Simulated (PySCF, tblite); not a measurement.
**C5H7BGe: geometry, infrared bands and NMR shifts**

Wanted: the infrared bands and NMR shifts of C5H7BGe (`B[C@@H]1C=[CH][Ge@H]1[C]#C`), by calculation.

The runs use tblite 0.8.0 and PySCF 2.14.0, with density-fitted response routines of our own; the level of theory stands in each step. All values are computed, except where a source is named. Atoms are numbered from 0 throughout.

**1. The molecule as given**

14 atoms, charge 0, multiplicity 1; geometry from: force field or distance geometry start.

Bonds of the start (Å): B0–C1 1.59, C1–C2 1.49, C2–C3 1.38, C3–Ge4 1.95, Ge4–C5 1.89, C5–C6 1.21, Ge4–C1 1.83, B0–H7 1.18, B0–H8 1.18, C1–H9 1.10, C2–H10 1.10, C3–H11 1.09, Ge4–H12 1.55, C6–H13 1.06.

**2. Optimising the geometry with GFN2-xTB**

Job settings and geometry (Å):

```
{"job": {"kind": "relax", "xc": "GFN2-xTB", "basis": "xTB"}, "charge": 0, "multiplicity": 1}
B     -1.679200     0.955100     1.185100
C     -0.607600     0.684100     0.042600
C     -1.227800     0.109700    -1.181900
C     -0.518100    -1.073100    -1.188600
Ge     0.463200    -0.737500     0.458700
C      2.291300    -0.399900     0.108200
C      3.462500    -0.180800    -0.110600
H     -1.729500     0.304900     2.171600
H     -2.489400     1.802600     1.025800
H     -0.011700     1.587200    -0.173700
H     -1.983500     0.511800    -1.867900
H     -0.516400    -1.935700    -1.849100
H      0.055800    -1.633100     1.658400
H      4.489500     0.004400    -0.300800
```

On the command line:

```sh
$ OMP_NUM_THREADS=1 python probes_run.py task.json out
```

One launch serves the whole session: the jobs run in the order shown.

Log:

```text
step      E/eV     max force
  0    -468.49683    5.514
  1    -468.95996    2.110
  2    -469.00569    4.199
  3    -469.14789    1.243
  4    -469.23663    1.337
  5    -469.31561    1.232
  6    -469.37529    0.584
  7    -469.39725    0.404
  8    -469.42210    0.425
  9    -469.43800    0.338
 10    -469.45134    0.274
 11    -469.45992    0.217
 12    -469.46735    0.266
 13    -469.47405    0.239
 14    -469.47956    0.200
 15    -469.48370    0.150
 16    -469.48685    0.160
 17    -469.48974    0.177
 18    -469.49351    0.199
 19    -469.49875    0.258
 20    -469.50455    0.227
 21    -469.50873    0.161
 22    -469.51126    0.142
 23    -469.51385    0.182
 24    -469.51689    0.198
 25    -469.51954    0.140
 26    -469.52095    0.086
 27    -469.52151    0.065
 28    -469.52187    0.051
 29    -469.52231    0.054
 30    -469.52273    0.045
 31    -469.52300    0.033
 32    -469.52314    0.028
 33    -469.52326    0.032
 34    -469.52341    0.034
 35    -469.52357    0.032
 36    -469.52370    0.026
 37    -469.52378    0.026
 38    -469.52386    0.027
 39    -469.52394    0.023
 40    -469.52403    0.025
 41    -469.52412    0.024
 42    -469.52420    0.022
 43    -469.52426    0.019
 44    -469.52430    0.018
 45    -469.52435    0.020
 46    -469.52442    0.026
 47    -469.52450    0.026
 48    -469.52459    0.023
 49    -469.52466    0.016
 50    -469.52470    0.017
 51    -469.52475    0.018
 52    -469.52480    0.017
 53    -469.52485    0.027
 54    -469.52493    0.035
 55    -469.52506    0.041
 56    -469.52531    0.047
 57    -469.52575    0.053
 58    -469.52628    0.065
 59    -469.52677    0.079
 60    -469.52766    0.101
 61    -469.52920    0.124
 62    -469.52971    0.289
 63    -469.53345    0.202
 64    -469.53617    0.136
 65    -469.53999    0.331
 66    -469.54261    0.125
 67    -469.54570    0.123
 68    -469.54798    0.565
 69    -469.55596    0.148
 70    -469.56127    0.167
 71    -469.56683    0.529
 72    -469.57626    0.164
 73    -469.58443    0.158
 74    -469.59342    0.490
 75    -469.60542    0.258
 76    -469.61780    0.222
 77    -469.62542    0.577
 78    -469.63970    0.390
 79    -469.64755    0.578
 80    -469.65926    0.476
 81    -469.66993    0.293
 82    -469.67960    0.207
 83    -469.69739    0.330
 84    -469.70153    0.315
 85    -469.70678    0.291
 86    -469.72085    0.238
 87    -469.72663    0.213
 88    -469.73289    0.144
 89    -469.73716    0.135
 90    -469.73945    0.140
 91    -469.74270    0.140
 92    -469.74587    0.131
 93    -469.74945    0.136
 94    -469.75175    0.190
 95    -469.75313    0.085
 96    -469.75407    0.078
 97    -469.75529    0.094
 98    -469.75693    0.132
 99    -469.75916    0.168
100    -469.76093    0.125
101    -469.76201    0.070
102    -469.76274    0.071
103    -469.76346    0.108
104    -469.76432    0.134
105    -469.76528    0.128
106    -469.76618    0.070
107    -469.76683    0.063
108    -469.76727    0.148
109    -469.76768    0.051
110    -469.76808    0.065
111    -469.76844    0.061
112    -469.76872    0.035
113    -469.76890    0.045
114    -469.76912    0.055
115    -469.76937    0.049
116    -469.76957    0.033
117    -469.76970    0.025
118    -469.76978    0.024
119    -469.76985    0.022
120    -469.76992    0.019
121    -469.76996    0.013
122    -469.76999    0.013
123    -469.77002    0.014
124    -469.77006    0.020
125    -469.77012    0.021
126    -469.77017    0.019
127    -469.77024    0.023
128    -469.77030    0.025
129    -469.77038    0.025
130    -469.77046    0.022
131    -469.77054    0.018
132    -469.77062    0.021
133    -469.77071    0.028
134    -469.77081    0.030
135    -469.77091    0.024
136    -469.77099    0.018
137    -469.77106    0.026
138    -469.77115    0.027
139    -469.77128    0.031
140    -469.77144    0.032
141    -469.77157    0.020
142    -469.77162    0.010
143    -469.77163    0.006
```

The steps of the relaxation: (not every step is listed)

```csv
step,energy from step 0 (eV),largest force (eV/Å)
0,0.0000,5.5135
1,-0.4631,2.1097
2,-0.5089,4.1991
3,-0.6511,1.2432
4,-0.7398,1.3372
5,-0.8188,1.2320
6,-0.8785,0.5837
7,-0.9004,0.4042
8,-0.9253,0.4254
21,-1.0119,0.1609
34,-1.0266,0.0337
47,-1.0277,0.0262
60,-1.0308,0.1011
73,-1.0876,0.1577
86,-1.2240,0.2383
99,-1.2623,0.1679
112,-1.2719,0.0354
125,-1.2733,0.0210
138,-1.2743,0.0267
139,-1.2745,0.0309
140,-1.2746,0.0316
141,-1.2747,0.0201
142,-1.2748,0.0102
143,-1.2748,0.0062
```

Distances of close pairs at the start and the end, largest changes first:

```csv
bond,before (Å),after (Å),change (Å)
C1–Ge4,1.828,2.081,+0.253
B0–C1,1.590,1.530,-0.060
C2–C3,1.379,1.335,-0.044
Ge4–H12,1.552,1.526,-0.026
Ge4–C5,1.892,1.912,+0.020
C3–Ge4,1.947,1.962,+0.016
C2–H10,1.097,1.082,-0.015
C1–H9,1.103,1.091,-0.013
```

The end geometry stands in the next job.

**3. Infrared spectrum with GFN2-xTB**

Job settings and geometry (Å):

```
{"job": {"kind": "ir", "xc": "GFN2-xTB", "basis": "xTB"}, "charge": 0, "multiplicity": 1}
B     -1.651751     0.951098     1.218999
C     -0.735152     0.885777    -0.003772
C     -1.166136     0.172676    -1.244543
C     -0.618945    -1.043746    -1.301676
Ge     0.404979    -0.817134     0.357007
C      2.285899    -0.516614     0.191483
C      3.459906    -0.291287     0.052643
H     -1.349671     1.624369     2.129035
H     -2.608282     0.277086     1.279269
H     -0.115894     1.760825    -0.204840
H     -1.842807     0.615729    -1.962757
H     -0.784328    -1.800421    -2.051640
H      0.230839    -1.713152     1.579621
H      4.490665    -0.105678    -0.060996
```

Log:

```text
mode    cm-1     km/mol
  1      66.8      0.13
  2      75.8      0.53
  3     106.1      0.32
  4     186.4      1.64
  5     241.0     11.55
  6     267.3     16.21
  7     325.3      2.72
  8     375.5     11.32
  9     420.5     20.86
 10     489.2     32.49
 11     495.5     63.22
 12     542.7     52.49
 13     632.9     77.64
 14     669.5     39.18
 15     681.3     89.08
 16     732.7     60.00
 17     742.7     37.61
 18     814.6     12.08
 19     820.2    130.09
 20     871.8     20.18
 21     941.8     95.20
 22     983.1     18.84
 23    1052.6     12.88
 24    1090.5      3.69
 25    1183.0     41.10
 26    1219.7     34.31
 27    1282.9     82.82
 28    1593.0     22.49
 29    1806.3    504.52
 30    2171.4     15.77
 31    2613.5    156.20
 32    2642.9    160.58
 33    2944.8     51.20
 34    3040.1     52.98
 35    3065.8     80.09
 36    3339.5      1.03
```

Which atoms move in the most intense modes:

```csv
cm⁻¹,km/mol,atoms
681,89.1,"H13 67 %, H12 16 %, C6 12 %"
820,130.1,"H7 35 %, H8 33 %, B0 25 %"
942,95.2,"H9 54 %, C1 21 %"
1283,82.8,"C1 43 %, B0 16 %, C2 13 %, H9 12 %"
1806,504.5,H12 98 %
2614,156.2,"H8 50 %, H7 46 %"
2643,160.6,"H7 46 %, H8 43 %, B0 11 %"
3066,80.1,H11 82 %
```

**4. NMR shieldings: PBE0/pcSseg-1**

The job, as its differences from that of step 3:

```diff
@@ -1,2 +1,2 @@
-{"job": {"kind": "ir", "xc": "GFN2-xTB", "basis": "xTB"}, "charge": 0, "multiplicity": 1}
+{"job": {"kind": "nmr", "xc": "PBE0", "basis": "pcSseg-1"}, "charge": 0, "multiplicity": 1}
 B     -1.651751     0.951098     1.218999
```

Level: GIAO PBE0/pcSseg-1 NMR shielding, non-relativistic, gas phase.

Log:

```text
coarse grid: 55800 points
cycle   1  E = -2295.5625496210  dE =  1.684e-01  |g| = 9.986e-01  |ddm| = 3.795e+00
cycle   2  E = -2295.5106288905  dE =  5.192e-02  |g| = 1.100e+00  |ddm| = 1.479e+00
cycle   3  E = -2295.6703705942  dE = -1.597e-01  |g| = 1.201e-01  |ddm| = 9.326e-01
cycle   4  E = -2295.6718173580  dE = -1.447e-03  |g| = 8.598e-02  |ddm| = 1.736e-01
cycle   5  E = -2295.6736718718  dE = -1.855e-03  |g| = 1.976e-02  |ddm| = 7.228e-02
cycle   6  E = -2295.6737630380  dE = -9.117e-05  |g| = 6.262e-03  |ddm| = 1.898e-02
cycle   7  E = -2295.6737718002  dE = -8.762e-06  |g| = 2.363e-03  |ddm| = 6.385e-03
final grid: 117896 points
cycle   8  E = -2295.6737342437  dE =  3.573e-06  |g| = 4.419e-03  |ddm| = 5.657e-03
cycle   9  E = -2295.6737184868  dE =  1.576e-05  |g| = 8.978e-03  |ddm| = 1.005e-02
cycle  10  E = -2295.6737392158  dE = -2.073e-05  |g| = 6.809e-04  |ddm| = 6.608e-03
cycle  11  E = -2295.6737393304  dE = -1.146e-07  |g| = 1.560e-04  |ddm| = 5.770e-04
cycle  12  E = -2295.6737393369  dE = -6.521e-09  |g| = 1.101e-05  |ddm| = 1.443e-04
cycle  13  E = -2295.6737393370  dE = -2.183e-11  |g| = 2.493e-06  |ddm| = 1.071e-05
converged SCF energy = -2295.6737393370

GIAO shielding tensors (ppm)
atom      isotropic    diamagn.    paramagn.     s11        s22        s33       span
  0 B       30.673     191.210    -160.538    -38.154     -0.375    130.548    168.702
  1 C      111.822     253.455    -141.633     61.952    115.605    157.911     95.959
  2 C       14.154     257.587    -243.433   -103.284      6.493    139.254    242.539
  3 C       46.629     257.544    -210.915    -53.197     52.453    140.632    193.829
  4 Ge    1442.879    2753.190   -1310.311   1366.757   1404.523   1557.356    190.598
  5 C       99.132     267.057    -167.924      1.326      3.841    292.231    290.906
  6 C       81.388     260.004    -178.617     -3.402      2.361    245.203    248.605
  7 H       24.871      29.147      -4.277     18.842     26.512     29.258     10.416
  8 H       24.957      29.111      -4.154     17.964     26.824     30.081     12.117
  9 H       27.105      31.587      -4.482     24.795     25.729     30.789      5.993
 10 H       24.009      30.845      -6.836     23.021     23.867     25.138      2.118
 11 H       25.361      31.494      -6.132     24.416     25.180     26.488      2.072
 12 H       25.913      26.476      -0.563     19.363     21.655     36.720     17.357
 13 H       29.592      33.185      -3.594     24.529     24.625     39.622     15.093
```

Wall time 62 s (1 thread of Arm Neoverse N1, shared host); peak memory 0.86 GiB.

Shifts follow as δ = σ(reference) − σ, with reference shieldings (ppm) from runs at the same level and on the same kind of geometry: ¹H TMS 31.72, ¹³C TMS 186.9, ¹¹B BF3·OEt2 100.1, ⁷³Ge GeMe4 1331. The references are single molecules in the gas phase. Atoms listed in one row are averaged.

```csv
atoms,environment,σ (ppm),δ (ppm)
C2,alkene CH,14.2,172.8
C3,alkene CH,46.6,140.3
C6,terminal alkyne carbon,81.4,105.5
C5,alkyne carbon,99.1,87.8
C1,allylic sp3 CH bonded to B and Ge,111.8,75.1
H10,hydrogen on an alkene CH,24.01,7.71
"H7, H8",hydrogen on a boron bonded to C,24.91,6.80
H11,hydrogen on an alkene CH,25.36,6.36
H12,"hydrogen on a germanium bonded to 3 C, in a 4-membered ring",25.91,5.80
H9,hydrogen on an allylic sp3 CH bonded to B and Ge,27.10,4.61
H13,hydrogen on a terminal alkyne carbon,29.59,2.13
B0,"boron bonded to C, 2 H",30.7,69.4
Ge4,"germanium bonded to 3 C, H, in a 4-membered ring",1443,-112
```

The run also stored atomic charges by several schemes (e):

```csv
atoms,Mulliken,IAO,Hirshfeld,ESP fit
B0,0.22,-0.03,0.09,0.25
C1,-0.60,-0.42,-0.15,-0.23
C2,0.02,-0.10,-0.03,-0.07
C3,-0.40,-0.40,-0.14,-0.39
Ge4,0.79,0.80,0.42,0.49
C5,-0.16,-0.29,-0.16,-0.14
C6,-0.29,-0.19,-0.09,-0.35
```

Mayer bond orders: B0–C1 1.03, C1–C2 0.97, C2–C3 1.77, C3–Ge4 0.93, Ge4–C5 0.81, C5–C6 2.67, Ge4–C1 0.86.

Ring of atoms C1, C2, C3, Ge4: NICS(0) 0.6, NICS(1) -1.7, NICS(1)zz 3.6 ppm (means of both faces).

Orbitals, density, ELF and potential are computed afterwards from the orbital file.

Frontier orbitals at PBE0/pcSseg-1, with the share of their density that lies nearest to each atom:

```csv
orbital,energy (eV),lies on
HOMO,-7.53,C3 30 %; C2 18 %; C1 14 %
LUMO,-1.23,"B0 36 %; Ge4 14 %; H7, H8 about 10 % each"
```

ELF in a plane through or near 4 of the atoms.

Ten even steps from '0' (0.00) to '9' (1.00):
```
0000000000000000000000000000
0000000000000000000000000000
0000000000000000000000000000
0000000000000005997200000000
0000000000000009999500000000
0000000000000009999500000000
0000002332100004997310000000
0000134666411334393863000000
0002786686743678937985000000
0003884277751276643441000000
0001476683851234510000000000
0000025676523324551000000000
0000002332015758862000000000
0000000000015646531000000000
0000000000002675100000000000
0000000000000586100000000000
0000000000000253000000000000
0000000000000000000000000000
0000000000000000000000000000
0000000000000000000000000000
```
The map spans 14.0 Å across and 10.6 Å up, centred on the molecule. Atoms in the plane (x, y in Å): B0 (1.8, 1.3), C5 (-2.3, 0.2), C6 (-3.4, 0.3), H7 (1.7, 2.5).

On the surface of density 0.002 e/bohr³ the electrostatic potential runs from -0.68 V near C5 to 1.51 V near H13.

**5. What came out**

| quantity | value |
| --- | --- |
| strongest single infrared mode (GFN2-xTB) | 1806 cm⁻¹, 505 km/mol |
| zero-point energy (GFN2-xTB) | 57.9 kcal/mol |
| ¹³C shifts against TMS (PBE0/pcSseg-1) | 172.8, 140.3, 105.5, 87.8, 75.1 ppm |
| ¹H shifts against TMS (PBE0/pcSseg-1, means over atoms taken as alike) | 7.71, 6.80, 6.36, 5.80, 4.61, 2.13 ppm |
| ¹¹B shifts against BF3·OEt2 (PBE0/pcSseg-1) | 69.4 ppm |
| ⁷³Ge shifts against GeMe4 (PBE0/pcSseg-1) | -112 ppm |
| surface potential, least and greatest | -0.68 V and 1.51 V |

In words: The optimisation took 143 steps and gained 1.275 eV; among the close pairs (by a distance rule), C1–Ge4 changed most, from 1.828 to 2.081 Å. No mode is imaginary among the 36: a minimum at this level. The strongest single mode, at 1806 cm⁻¹, moves mainly H12. Unscaled tight-binding wavenumbers are off by several per cent, some by more. Its intensities can rank the bands wrongly. At PBE0/pcSseg-1: The widest tensor belongs to C5: span 291 ppm, with a paramagnetic part of -168 ppm. By nearest atom (PBE0/pcSseg-1), the HOMO sits on C3 30 %; C2 18 % and the LUMO on B0 36 %; Ge4 14 %. Spin-orbit coupling is left out, which matters for shieldings and couplings at and beside the heavy atoms.
